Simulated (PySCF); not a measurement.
# C4H4Cu2O8 (Cu2(O2CH)4): the cost of one run

Computed with PySCF 2.14.0 and routines of our own; the level stands in each step. Atoms count from 0.

### 1 The starting structure

18 atoms, charge 0, high-spin multiplicity 3; geometry from: GFN2-xTB.

The system (coupled pair): Cu2(O2CH)4. The spin sites are atom 0 (1 unpaired) and atom 1 (1 unpaired).

### 2 Magnetic exchange: PBE0/def2-SVP H:def2-SV(P)

What the job is given:

```
{"job": {"kind": "bs", "xc": "PBE0", "basis": {"default": "def2-SVP", "H": "def2-SV(P)"}, "grid": 1, "rks": false}, "charge": 0, "high_spin_multiplicity": 3, "spin_sites": [[[0], 1], [[1], 1]]}
Cu     1.271660    -0.313830    -0.217520
Cu    -1.271900     0.313410     0.217210
O      0.526060    -2.097130    -0.741460
C     -0.696880    -2.316660    -0.705120
H     -1.003180    -3.336870    -1.014650
O     -1.628220    -1.563650    -0.371900
O      1.249580    -0.890800     1.699930
C      0.217580    -0.791040     2.385790
H      0.313000    -1.138450     3.435020
O     -0.904970    -0.359930     2.071230
O      1.621010     1.567070     0.373940
C      0.688290     2.318490     0.706560
H      0.992080     3.339090     1.017190
O     -0.534370     2.096760     0.741980
O      0.912810     0.357510    -2.070220
C     -0.208820     0.789570    -2.387250
H     -0.301400     1.136880    -3.436830
O     -1.242320     0.889570    -1.703920
```

Method: PBE0/def2-SVP H:def2-SV(P) high-spin and broken-symmetry single points, gas phase.

On the command line:

```console
$ OMP_NUM_THREADS=1 python exch_run.py task.json out
```

One launch serves the whole session: the jobs run in the order shown.

**Question.** How long does this first job take on 1 thread of Arm Neoverse N1, shared host?

About 4.3 min.
